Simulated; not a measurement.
# MoS2: the cost of one run

Method: DFT PBE+D3(BJ), scalar-relativistic, plane waves, PAW.

4 further runs of the same task are left out: 4 set aside as unsound or not needed.

### Step 1. The system as given

The structure is trigonal, space group P-3m1 (No. 164). Conventional cell: a = 3.135 Å, b = 3.135 Å, c = 32.000 Å, α = 90.00°, β = 90.00°, γ = 120.00°. Around Mo (site symmetry -3m) lie 6 S at 2.42 Å. Around S (site symmetry 3m) lie 3 Mo at 2.42 Å.

Coordinates:

```cif
data_structure
_symmetry_space_group_name_H-M 'P-3m1'
_symmetry_Int_Tables_number 164
_cell_length_a 3.1348
_cell_length_b 3.1348
_cell_length_c 32.0000
_cell_angle_alpha 90.000
_cell_angle_beta 90.000
_cell_angle_gamma 120.000
_cell_volume 272.34
loop_
_atom_site_label
_atom_site_type_symbol
_atom_site_symmetry_multiplicity
_atom_site_Wyckoff_symbol
_atom_site_fract_x
_atom_site_fract_y
_atom_site_fract_z
_atom_site_occupancy
Mo1 Mo 1 b 0.00000 0.00000 0.50000 1
S1 S 2 d 0.33333 0.66667 0.55030 1
```

This sheet was relaxed beforehand with the same method; its gap on the mesh is none (metal).

### Step 4. The grid

Atoms count from 1 in the order of the input.

The upper layer of a bilayer is slid over the lower one; relaxed at each slide: the heights of all atoms; the origin of the map has S6 above S2.

- slide of the upper layer along the first cell vector, from S6 above S2: 6 values from 0.000 to 0.833, periodic
- slide of the upper layer along the second cell vector, from S6 above S2: 6 values from 0.000 to 0.833, periodic

Relaxed at each point: the heights of all atoms. Points are written as (first, second).

The two vectors of the plane (Å): (3.135, 0.000, 0.000); (-1.567, 2.715, 0.000).

(The set-up runs are not shown.)

### Step 5. Grid point (0/6, 0/6) of the map's two axes

Input file input.yaml:

```yaml
crystal:
  lattice:
    - [3.1348192811, 0.0, 0.0]
    - [-1.5674096405, 2.7148331337, 0.0]
    - [0.0, 0.0, 23.9379459626]
  atoms:
    - { symbol: Mo, position: [0.0, 0.0, 0.2552218348] }
    - { symbol: S, position: [0.3333333333, 0.6666666667, 0.3224576158] }
    - { symbol: S, position: [0.6666666667, 0.3333333333, 0.1879860539] }
    - { symbol: Mo, position: [-0.3333333333, 0.3333333333, 0.5376175338] }
    - { symbol: S, position: [0.0, 1.0, 0.6048533147] }
    - { symbol: S, position: [0.3333333333, 0.6666666667, 0.4703817528] }
basis:
  ecutwfc: 420
kpoints:
  mp_grid: { grid: [12, 12, 1] }
hamiltonian:
  xc: pbe
  pseudopotentials: { kind: paw, paw: { folder: soft_1 } }
  dispersion: d3bj
scf:
  occupations: { method: gaussian, width: 0.1 }
output:
  forces: true
  eigenvalues: true
relax:
  adjacent_minimum: "off"
  f_tol: 0.003
  max_steps: 20
  constraints: [{ site: 2 }, { sites: [0, 1, 3, 4, 5], fix: xy }]
efield:
  axis: 3
  dipole_correction: true
  ramp_width: 0.04
```

Command:

```bash
$ dft run input.yaml --threads 1 --pin off --max-ram 3072MiB --backend cpu --events-out ev --progress --plain --runs-dir out
```

**Question.** How long does this run take on 1 thread of Arm Neoverse V2, shared host, and how much memory does it need?

About 43 s, with a peak of 0.42 GiB.
